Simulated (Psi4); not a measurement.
**BeH2 (SMILES [H][Be][H]), step by step**

Aim: a structure relaxation (wB97X-D/def2-TZVP), then vibrational wavenumbers, then the energy (MP2/cc-pVTZ) of BeH2. 

Program for the calculation: Psi4 1.11.

## (1) The molecule

BeH2 has 3 atoms, charge 0, and is taken as a singlet. As SMILES, `[H][Be][H]`. Geometry: a GFN2-xTB relaxation, a rough one for these elements and not checked as a minimum. The run starts from this shape.

Bond lengths: Be1–H2 1.279 Å, Be1–H3 1.279 Å. Angles: H2–Be1–H3 179.9°.

## (2) A structure relaxation at wB97X-D/def2-TZVP (density fitting) (run 1)

Contents of calc.dat:

```
memory 1.6 GB

molecule {
  0 1
  Be    -0.000840    -0.000480    -0.000030
  H     -0.018180    -0.022770     1.279120
  H      0.019030     0.023250    -1.279100
  units angstrom
}

set globals {
  basis def2-TZVP
  geom_maxiter 60
}

e = optimize('wb97x-d')
```

Launch:

```bash
psi4 calc.dat calc.out -n 1
```

calc.out:

```text
[...]
  Running in cs symmetry.
[...]
  Nuclear repulsion =    3.515569756008338
[...]
  Multiplicity = 1
[...]
  Nalpha       = 3
  Nbeta        = 3
[...]
    Number of basis functions: 31
[...]
   @DF-RKS iter   1:   -15.89717334420767   -5.42521e-01   5.08428e-03 ADIIS/DIIS
[...]
   @DF-RKS iter   4:   -15.90935116254651   -1.25411e-11   7.65886e-09 DIIS
[...]
  @DF-RKS Final Energy:   -15.90935116254651
   => Energetics <=
    Nuclear Repulsion Energy =              3.3583357296755270
    One-Electron Energy =                 -27.0318205784189587
    Two-Electron Energy =                  10.0827123836659638
    DFT Exchange-Correlation Energy =      -2.3184475053848650
    Empirical Dispersion Energy =          -0.0001311920841733
    VV10 Nonlocal Energy =                  0.0000000000000000
    Total Energy =                        -15.9093511625465069
[...]
  -Total Gradient:
     Atom            X                  Y                   Z
    ------   -----------------  -----------------  -----------------
       1        0.000026918771    -0.000000619484     0.000000000000
       2       -0.000014086889    -0.000031646542     0.000000000000
       3       -0.000012710208     0.000032263428     0.000000000000
[...]
    Final optimized geometry and variables:
    Molecular point group: cs
    Full point group: Cs
    Geometry (in Angstrom), charge = 0, multiplicity = 1:
    BE           0.000083905851    -0.000001819965     0.000000000000
    H            0.028468880751     1.339053194351     0.000000000000
    H           -0.029219184490    -1.339036919845     0.000000000000
    Psi4 run time: 0:00:04.93
[...]
```

The script printed:

```text
Optimizer: Optimization complete!
```

Run time: 6 s. Hardware: 1 thread of AMD EPYC 9R14 (Zen 4), shared host; peak memory 0.28 GiB.

Steps, from the record of the run:

```tsv
step	energy from the first frame kept (eV)	largest force (eV/Å)
0	0.0000	1.0045
1	-0.0568	0.1275
2	-0.0578	0.0145
3	-0.0579	0.0018
```

After the run. Bond lengths: Be1–H2 1.339 Å, Be1–H3 1.339 Å. Angles: H2–Be1–H3 180.0°.

## (3) Vibrational wavenumbers at wB97X-D/def2-TZVP (density fitting) (run 2)

Contents of input.inp:

```
memory 1600 MB

molecule geom {
  0 1
  Be     0.00000000     0.00000000     0.00000000
  H      0.00000000     0.00000000    -2.53101602
  H      0.00000000     0.00000000     2.53101602
  units au
  symmetry c1
}

set basis def2-TZVP
set t 298.15
set rotational_symmetry_number 2

freq('wb97x-d')
```

Launch:

```bash
psi4 input.inp input.out -n 1
```

input.out:

```text
[...]
  Running in c1 symmetry.
[...]
  Nuclear repulsion =    3.358335124247851
[...]
  Multiplicity = 1
[...]
  Nalpha       = 3
  Nbeta        = 3
[...]
    Number of basis functions: 31
[...]
   @DF-RKS iter   1:   -15.89966074791154   -5.47629e-01   3.91556e-03 DIIS/ADIIS
[...]
   @DF-RKS iter   8:   -15.90934909684798   -1.84741e-13   9.88936e-10 DIIS
[...]
  @DF-RKS Final Energy:   -15.90934909684798
   => Energetics <=
    Nuclear Repulsion Energy =              3.3630145902184680
    One-Electron Energy =                 -27.0409747022487537
    Two-Electron Energy =                  10.0877509733684150
    DFT Exchange-Correlation Energy =      -2.3190081366372897
    Empirical Dispersion Energy =          -0.0001318215488198
    VV10 Nonlocal Energy =                  0.0000000000000000
    Total Energy =                        -15.9093490968479792
[...]
  -Total Gradient:
     Atom            X                  Y                   Z
    ------   -----------------  -----------------  -----------------
       1        0.000000000000    -0.000000000000     0.000000000001
       2        0.000000000000     0.000000000000     0.000570957763
       3        0.000000000000     0.000000000000    -0.000570957764
[...]
  ==> Harmonic Vibrational Analysis <==
[...]
  Freq [cm^-1]                 704.3015            704.3015           1999.6599
[...]
  IR activ [km/mol]            342.0535            342.0535             0.0000
[...]
  Freq [cm^-1]                2212.1244
[...]
  IR activ [km/mol]            274.2204
[...]
  Total E_0, Enthalpy at 0 [K]                                                          -15.89654699 [Eh]
[...]
  Total H, Enthalpy at  298.15 [K]                                                      -15.89301965 [Eh]
[...]
  Total G, Gibbs energy at  298.15 [K]                                                  -15.91292764 [Eh]
[...]
```

Wall time 18 s (1 thread of AMD EPYC 9R14 (Zen 4), shared host); peak memory 0.27 GiB.

## (4) The energy at MP2/cc-pVTZ (density fitting, density fitting for correlation) (run 3)

Contents of job.py:

```python
import psi4

psi4.set_memory('1600 MB')
psi4.set_num_threads(1)
psi4.core.set_output_file('run.log', False)

molecule = psi4.geometry("""
0 1
Be    -0.000682    -0.000390    -0.000025
H     -0.019759    -0.024250     1.338983
H      0.019193     0.023925    -1.339012
""")

psi4.set_options({
    'basis': 'cc-pVTZ',
    'freeze_core': True,
})

result = psi4.energy('mp2')
print(f'mp2 energy: {result:.10f} Eh')
```

Launch:

```bash
python job.py
```

run.log:

```text
[...]
  Running in cs symmetry.
[...]
  Nuclear repulsion =    3.358335557158989
[...]
  Multiplicity = 1
[...]
  Nalpha       = 3
  Nbeta        = 3
[...]
    Number of basis functions: 58
[...]
   @DF-RHF iter   1:   -15.76793284905924   -6.20305e-01   1.47261e-03 DIIS/ADIIS
[...]
   @DF-RHF iter   7:   -15.77148117445068   -1.34293e-12   1.81947e-09 DIIS
[...]
  @DF-RHF Final Energy:   -15.77148117445068
   => Energetics <=
    Nuclear Repulsion Energy =              3.3583355571589895
    One-Electron Energy =                 -27.0342269328492790
    Two-Electron Energy =                   7.9044102012396076
    Total Energy =                        -15.7714811744506846
[...]
 Multipole Moments:
 ------------------------------------------------------------------------------------
     Multipole            Electronic (a.u.)      Nuclear  (a.u.)        Total (a.u.)
 ------------------------------------------------------------------------------------
 L = 1.  Multiply by 2.5417464519 to convert [e a0] to [Debye]
 Dipole X            :          0.0014733           -0.0007840            0.0006893
 Dipole Y            :         -0.0000336            0.0000179           -0.0000157
 Dipole Z            :          0.0000000            0.0000000            0.0000000
 Magnitude           :                                                    0.0006895
[...]
```

On the terminal:

```text
mp2 energy: -15.8320845216 Eh
```

Run time: 1.5 s. Hardware: 1 thread of AMD EPYC 9R14 (Zen 4), shared host; peak memory 0.24 GiB.

## (5) What came out

| quantity | value |
| --- | --- |
| run 1, wB97X-D/def2-TZVP: total energy at the end | -15.90935 Eh |
| run 1, wB97X-D/def2-TZVP: dipole moment | 0.00 D |
| run 1, wB97X-D/def2-TZVP: HOMO energy | -10.80 eV |
| run 1, wB97X-D/def2-TZVP: LUMO energy | 1.00 eV |
| run 1, wB97X-D/def2-TZVP: HOMO–LUMO gap | 11.80 eV |
| run 1, wB97X-D/def2-TZVP: dispersion energy | -0.34 kJ/mol |
| run 2, wB97X-D/def2-TZVP: lowest harmonic wavenumber | 704 cm⁻¹ |
| run 2, wB97X-D/def2-TZVP: highest harmonic wavenumber | 2212 cm⁻¹ |
| run 2, wB97X-D/def2-TZVP: zero-point energy | 33.6 kJ/mol |
| run 2, wB97X-D/def2-TZVP: ideal-gas entropy at 298.15 K (symmetry number 2 as used) | 41.9 cal/(mol K) |
| run 3, MP2/cc-pVTZ: total energy | -15.83208 Eh |
| run 3, MP2/cc-pVTZ: HOMO energy (Hartree–Fock orbitals) | -12.17 eV |
| run 3, MP2/cc-pVTZ: LUMO energy (Hartree–Fock orbitals) | 1.62 eV |
| run 3, MP2/cc-pVTZ: HOMO–LUMO gap (Hartree–Fock orbitals) | 13.79 eV |
| run 3, MP2/cc-pVTZ: correlation energy (1 core orbital frozen) | -60.6 mEh |

**Reading.** The optimisation (run 1, wB97X-D/def2-TZVP) took 4 steps and changed the energy by -0.058 eV. All 4 modes (run 2, wB97X-D/def2-TZVP) are real, so the shape is a minimum at this level.
